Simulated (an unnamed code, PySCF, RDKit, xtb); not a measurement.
# Solving ZnSiNH2Cl, step by step, part 2 of 2

Only the formula ZnSiNH2Cl is given. Aim: find the structure of lowest free energy at 298.15 K, then its properties.

xtb, the unnamed code and PySCF; isolated molecules. Earlier steps stand in the parts before.

**13. Density, orbitals and dipole (PBE0/def2-TZVPD)**

Contents of input.yaml:

```yaml
basis:
  gaussian:
    orbitals: def2-TZVPD
crystal:
  periodic: [false, false, false]
  atoms:
    - {symbol: Cl, position_ang: [-0.548010, 1.130924, 2.124462]}
    - {symbol: "N", position_ang: [1.736153, -0.051958, 0.901042]}
    - {symbol: Si, position_ang: [0.593420, -0.768135, 1.913476]}
    - {symbol: Zn, position_ang: [1.459661, 1.787371, 0.530079]}
    - {symbol: H, position_ang: [2.503020, -0.618173, 0.542046]}
    - {symbol: H, position_ang: [1.572531, 3.227075, 0.011093]}
hamiltonian:
  xc: {name: PBE0}
output:
  forces: true
  orbitals: {seedname: orbitals}
```

Started as:

```console
$ dft run input.yaml --threads 2 --pin off --max-ram 4350MiB --events-out events.jsonl --progress --plain --runs-dir runs
```

Output, shortened:

```text
Warning: RAYON_NUM_THREADS=2 ignored (pool sized by the plan → 2); use --threads N
Functional definition: PBE0
  name "PBE0"
[...]
1422 factors; their error is unknown
[...]
mean field -70329.65082818 eV, -2584.5669967861 hartree, gradient 7.1e-5 eV, S^2 0.000000; 0 other end points of the search recorded, 0 dependent functions left out
[...]
reference -70329.65087129 eV, -2584.5669983702 hartree; 35, 35 occupied and 160, 160 virtual orbitals, 1422 factors
[...]
Atom 1 at     1.736153    -0.051958     0.901042 Å, force    -0.009624    -0.297331     0.097762 eV/Å
Atom 2 at     0.593420    -0.768135     1.913476 Å, force     0.148074     0.364200    -0.214317 eV/Å
Atom 3 at     1.459661     1.787371     0.530079 Å, force     0.093374    -0.025469    -0.057152 eV/Å
Atom 4 at     2.503020    -0.618173     0.542046 Å, force    -0.217274     0.180319     0.095647 eV/Å
Atom 5 at     1.572531     3.227075     0.011093 Å, force    -0.032922    -0.062757     0.042110 eV/Å
Dipole moment:     0.340973    -0.263356    -0.156045 e Å
```

It took 9.3 s on 2 threads of Arm Neoverse V2, shared host; peak memory 0.61 GiB.

**14. Frequencies after a tight-binding relaxation (GFN2-xTB)**

Contents of start.xyz:

```xyz
6
c966a
Cl    -0.548010     1.130924     2.124462
N      1.736153    -0.051958     0.901042
Si     0.593420    -0.768135     1.913476
Zn     1.459661     1.787371     0.530079
H      2.503020    -0.618173     0.542046
H      1.572531     3.227075     0.011093
```

Started as:

```console
$ xtb start.xyz --gfn 2 --ohess tight
```

Output, shortened:

```text
[...]
         ::                     SUMMARY                     ::
         :::::::::::::::::::::::::::::::::::::::::::::::::::::
         :: total energy             -10.823867239360 Eh    ::
         :: gradient norm              0.000360558927 Eh/a0 ::
         :: HOMO-LUMO gap              3.205592705433 eV    ::
         ::.................................................::
         :: SCC energy               -10.875025578425 Eh    ::
         :: -> isotropic ES            0.065327918270 Eh    ::
         :: -> anisotropic ES         -0.001437766025 Eh    ::
         :: -> anisotropic XC         -0.005965178871 Eh    ::
         :: -> dispersion             -0.004796920278 Eh    ::
         :: repulsion energy           0.051158339065 Eh    ::
         :: add. restraining           0.000000000000 Eh    ::
         :: total charge              -0.000000000000 e     ::
         :::::::::::::::::::::::::::::::::::::::::::::::::::::
[...]
          | TOTAL ENERGY              -10.823867239418 Eh   |
          | TOTAL ENTHALPY            -10.794453943486 Eh   |
          | TOTAL FREE ENERGY         -10.833525437770 Eh   |
          | GRADIENT NORM               0.000359820286 Eh/α |
[...]
```

**15. Electronic excitations (TD-PBE0/def2-SVPD)**

An in-house driver calls PySCF's response routines at TD-PBE0/def2-SVPD; it has no typed input.

Output:

```text
coarse grid: 30232 points
cycle   1  E = -2583.9257331607  dE = -1.737e-01  |g| = 6.698e-01  |ddm| = 3.178e+00
cycle   2  E = -2583.7598911117  dE =  1.658e-01  |g| = 1.108e+00  |ddm| = 1.662e+00
cycle   3  E = -2584.0028303929  dE = -2.429e-01  |g| = 1.678e-01  |ddm| = 1.069e+00
cycle   4  E = -2584.0098466825  dE = -7.016e-03  |g| = 3.866e-02  |ddm| = 2.234e-01
cycle   5  E = -2584.0100535892  dE = -2.069e-04  |g| = 1.032e-02  |ddm| = 3.922e-02
cycle   6  E = -2584.0100793754  dE = -2.579e-05  |g| = 2.751e-03  |ddm| = 1.505e-02
cycle   7  E = -2584.0100812721  dE = -1.897e-06  |g| = 6.296e-04  |ddm| = 4.729e-03
final grid: 58448 points
cycle   8  E = -2584.0100555615  dE =  3.644e-08  |g| = 7.915e-04  |ddm| = 2.416e-03
cycle   9  E = -2584.0100553825  dE =  1.791e-07  |g| = 1.179e-03  |ddm| = 2.504e-03
cycle  10  E = -2584.0100557292  dE = -3.467e-07  |g| = 1.853e-04  |ddm| = 1.406e-03
cycle  11  E = -2584.0100557379  dE = -8.712e-09  |g| = 2.273e-05  |ddm| = 2.008e-04
cycle  12  E = -2584.0100557380  dE = -1.087e-10  |g| = 5.382e-06  |ddm| = 2.296e-05
converged SCF energy = -2584.0100557380

Static polarisability (au): isotropic 75.314, principal 56.776 78.046 91.119

Singlet excitations
state   eV       nm        f      main configurations
  1   4.3883    282.5   0.04291   H->L 0.98
  2   5.4720    226.6   0.02146   H-1->L 0.70, H->L+1 0.27
  3   5.7184    216.8   0.12026   H->L+1 0.69, H-1->L 0.24
  4   5.9084    209.8   0.00000   H-2->L 0.81, H-3->L 0.14
  5   6.0235    205.8   0.00080   H->L+2 0.94
  6   6.3461    195.4   0.01544   H-1->L+1 0.97
  7   6.4256    193.0   0.01316   H->L+4 0.81, H->L+3 0.16
  8   6.4720    191.6   0.00049   H-3->L 0.84, H-2->L 0.15

Triplet excitations (Tamm-Dancoff, eV): 2.8325 4.2823 4.3894
```

The roots found:

```csv
excited state,energy (eV),strength
1,4.388,0.0429
2,5.472,0.0215
3,5.718,0.1203
4,5.908,0.0000
5,6.024,0.0008
6,6.346,0.0154
7,6.426,0.0132
8,6.472,0.0005
```

**16. NMR shieldings (GIAO PBE0/pcSseg-1)**

An in-house driver calls PySCF's response routines at GIAO PBE0/pcSseg-1; it has no typed input.

Output:

```text
coarse grid: 30232 points
cycle   1  E = -2584.1694237484  dE = -1.780e-01  |g| = 1.051e+00  |ddm| = 2.509e+00
cycle   2  E = -2583.9083702890  dE =  2.611e-01  |g| = 1.889e+00  |ddm| = 1.281e+00
cycle   3  E = -2584.2827866890  dE = -3.744e-01  |g| = 1.280e-01  |ddm| = 8.327e-01
cycle   4  E = -2584.2846698828  dE = -1.883e-03  |g| = 1.171e-01  |ddm| = 2.083e-01
cycle   5  E = -2584.2873468045  dE = -2.677e-03  |g| = 2.141e-02  |ddm| = 7.658e-02
cycle   6  E = -2584.2874468840  dE = -1.001e-04  |g| = 4.713e-03  |ddm| = 2.150e-02
cycle   7  E = -2584.2874505375  dE = -3.654e-06  |g| = 1.098e-03  |ddm| = 5.121e-03
final grid: 58448 points
cycle   8  E = -2584.2874538027  dE =  1.254e-07  |g| = 1.751e-03  |ddm| = 2.421e-03
cycle   9  E = -2584.2874531943  dE =  6.083e-07  |g| = 3.275e-03  |ddm| = 2.823e-03
cycle  10  E = -2584.2874541914  dE = -9.970e-07  |g| = 2.796e-04  |ddm| = 1.406e-03
cycle  11  E = -2584.2874542096  dE = -1.826e-08  |g| = 3.155e-05  |ddm| = 3.096e-04
cycle  12  E = -2584.2874542099  dE = -2.128e-10  |g| = 5.823e-06  |ddm| = 3.319e-05
converged SCF energy = -2584.2874542099

GIAO shielding tensors (ppm)
atom      isotropic    diamagn.    paramagn.     s11        s22        s33       span
  0 Cl     650.093    1149.867    -499.774    383.034    588.413    978.832    595.798
  1 N       47.297     321.565    -274.268   -194.037    164.616    171.313    365.349
  2 Si     130.267     876.373    -746.106   -208.719    165.256    434.263    642.982
  3 Zn    1688.566    2520.504    -831.938   1386.744   1388.588   2290.366    903.622
  4 H       24.886      30.716      -5.829     22.574     24.034     28.052      5.478
  5 H       26.960      27.394      -0.434     20.001     20.455     40.424     20.423
```

Isotropic shieldings (absolute, not shifts):

```csv
atoms,shielding (ppm)
Cl1,650.1
N2,47.3
Si3,130.3
Zn4,1688.6
H5,24.89
H6,26.96
```

**17. The cation at the same geometry (PBE0/def2-TZVPD)**

Changes to input.yaml since step 13:

```diff
@@ -1,4 +1 @@
-basis:
-  gaussian:
-    orbitals: def2-TZVPD
 crystal:
@@ -12,6 +9,10 @@
     - {symbol: H, position_ang: [1.572531, 3.227075, 0.011093]}
+basis:
+  gaussian:
+    orbitals: def2-TZVPD
+total_charge: 1
+magnetization:
+  spin_polarized: true
+  initial_magnetization: 1
 hamiltonian:
-  xc: {name: PBE0}
-output:
-  forces: true
-  orbitals: {seedname: orbitals}
+  xc: pbe0
```

Started as:

```console
$ dft run input.yaml --threads 2 --pin off --max-ram 4350MiB --events-out events.jsonl --progress --plain --runs-dir runs
```

Output, shortened:

```text
Warning: RAYON_NUM_THREADS=2 ignored (pool sized by the plan → 2); use --threads N
[... 2 set-up lines as earlier in the session ...]
[...]
1422 factors; their error is unknown
[...]
mean field -70320.52704629 eV, -2584.2317039858 hartree, gradient 1.9e-5 eV, S^2 0.759026; 2 other end points of the search recorded, 0 dependent functions left out
reference -70320.52708688 eV, -2584.2317054775 hartree; 35, 34 occupied and 160, 161 virtual orbitals, 1422 factors
Total energy: -70320.52708688 eV, -2584.2317054775 hartree
```

Wall time 19 s (2 threads of Arm Neoverse V2, shared host); peak memory 0.8 GiB.

Difference from the parent: 9.12 eV.

**18. The anion at the same geometry (PBE0/def2-TZVPD)**

Contents of input.yaml:

```yaml
crystal:
  periodic: [false, false, false]
  atoms:
    - symbol: Cl
      position_ang: [-0.548010, 1.130924, 2.124462]
    - symbol: N
      position_ang: [1.736153, -0.051958, 0.901042]
    - symbol: Si
      position_ang: [0.593420, -0.768135, 1.913476]
    - symbol: Zn
      position_ang: [1.459661, 1.787371, 0.530079]
    - symbol: H
      position_ang: [2.503020, -0.618173, 0.542046]
    - symbol: H
      position_ang: [1.572531, 3.227075, 0.011093]
basis:
  gaussian: {orbitals: def2-TZVPD}
total_charge: -1
magnetization: {spin_polarized: true, initial_magnetization: 1}
hamiltonian: {xc: pbe0}
scf: {lower_state_search: "off"}
```

Started as:

```console
$ dft run input.yaml --threads 2 --pin off --max-ram 4350MiB --events-out events.jsonl --progress --plain --runs-dir runs
```

Output, shortened:

```text
Warning: RAYON_NUM_THREADS=2 ignored (pool sized by the plan → 2); use --threads N
[... 2 set-up lines as earlier in the session ...]
[...]
1422 factors; their error is unknown
[...]
mean field -70329.78223683 eV, -2584.5718259648 hartree, gradient 2.9e-6 eV, S^2 0.759098; 0 other end points of the search recorded, 0 dependent functions left out
reference -70329.78228343 eV, -2584.5718276775 hartree; 36, 35 occupied and 159, 160 virtual orbitals, 1422 factors
Total energy: -70329.78228343 eV, -2584.5718276775 hartree
Checks for a lower state left out: stability, starts, cluster_reference, orbital_swaps, neighbouring_geometries, increment
```

It took 10 s on 2 threads of Arm Neoverse V2, shared host; peak memory 0.7 GiB.

Parent less the species with the added electron: 0.13 eV.

**19. The triplet at the same geometry (PBE0/def2-TZVPD)**

Contents of input.yaml:

```yaml
basis:
  gaussian: {orbitals: def2-TZVPD}
crystal:
  periodic: [false, false, false]
  atoms:
    - {symbol: Cl, position_ang: [-0.548010, 1.130924, 2.124462]}
    - {symbol: "N", position_ang: [1.736153, -0.051958, 0.901042]}
    - {symbol: Si, position_ang: [0.593420, -0.768135, 1.913476]}
    - {symbol: Zn, position_ang: [1.459661, 1.787371, 0.530079]}
    - {symbol: H, position_ang: [2.503020, -0.618173, 0.542046]}
    - {symbol: H, position_ang: [1.572531, 3.227075, 0.011093]}
magnetization: {spin_polarized: true, initial_magnetization: 2}
hamiltonian: {xc: {name: PBE0}}
```

Started as:

```console
$ dft run input.yaml --threads 2 --pin off --max-ram 4350MiB --events-out events.jsonl --progress --plain --runs-dir runs
```

Output, shortened:

```text
Warning: RAYON_NUM_THREADS=2 ignored (pool sized by the plan → 2); use --threads N
[... 2 set-up lines as earlier in the session ...]
[...]
1422 factors; their error is unknown
[...]
mean field -70326.82943916 eV, -2584.4633126521 hartree, gradient 1.4e-5 eV, S^2 2.004111; 0 other end points of the search recorded, 0 dependent functions left out
reference -70326.82948116 eV, -2584.4633141954 hartree; 36, 34 occupied and 159, 161 virtual orbitals, 1422 factors
Total energy: -70326.82948116 eV, -2584.4633141954 hartree
```

Wall time 13 s (2 threads of Arm Neoverse V2, shared host); peak memory 0.8 GiB.

It lies 2.82 eV above the singlet.

**20. What came out**

What follows sums up all 2 parts.

```
                                                       quantity                                                                                value
                                         lowest structure found                                                     [Cl][Si][NH][ZnH] ‡, singlet, Cs
                                                  next finalist                                   Cl[Si][NH][ZnH], singlet, 3.8 kcal/mol higher in G
                      share at equilibrium, among the finalists                                                                               99.8 %
                                                         funnel  53 starts, 28 minima at GFN2-xTB, 19 screening runs, 2 rescued, 4 relaxed, 3 ranked
harmonic wavenumbers, lowest and highest (PBE0-D3(BJ)/def2-SVP)                                                                    118 and 3610 cm⁻¹
                            rotational constants, same geometry                                                        0.1506, 0.07447, 0.04982 cm⁻¹
                                dipole moment (PBE0/def2-TZVPD)                                                                               2.20 D
                                  HOMO energy (PBE0/def2-TZVPD)                                                                             -7.18 eV
                                  LUMO energy (PBE0/def2-TZVPD)                                                                             -1.80 eV
                                HOMO–LUMO gap (PBE0/def2-TZVPD)                                                                              5.37 eV
                          lowest excitation (TD-PBE0/def2-SVPD)                                                                  4.39 eV (f = 0.043)
                   strongest of the states computed, same level                                                                  5.72 eV (f = 0.120)
            lowest triplet excitation, same level, Tamm-Dancoff                                                                              2.83 eV
                                     vertical ionisation energy                                                                              9.12 eV
                                     vertical electron affinity                                                                              0.13 eV
                                  vertical triplet less singlet                                                                             +2.82 eV
```

In words: `[Cl][Si][NH][ZnH]` ‡ comes out lowest. The next finalist is drawn with the same bonds. PBE0-D3(BJ)/def2-SVP, HF/def2-TZVP and MP2/def2-TZVP already put its bonding pattern lowest among the structures in one piece. The search is not exhaustive (a finite list of starts, one conformer a finalist), so a lower isomer can't be ruled out. Patterns outside the rules of the enumeration were met only by chance. The lowest isomer need not be the one that is made and kept in a bottle, which depends on barriers.

‡ marks the bonded skeleton alone, with all bonds drawn single: no Lewis structure was assigned that passes a check against the bond lengths.
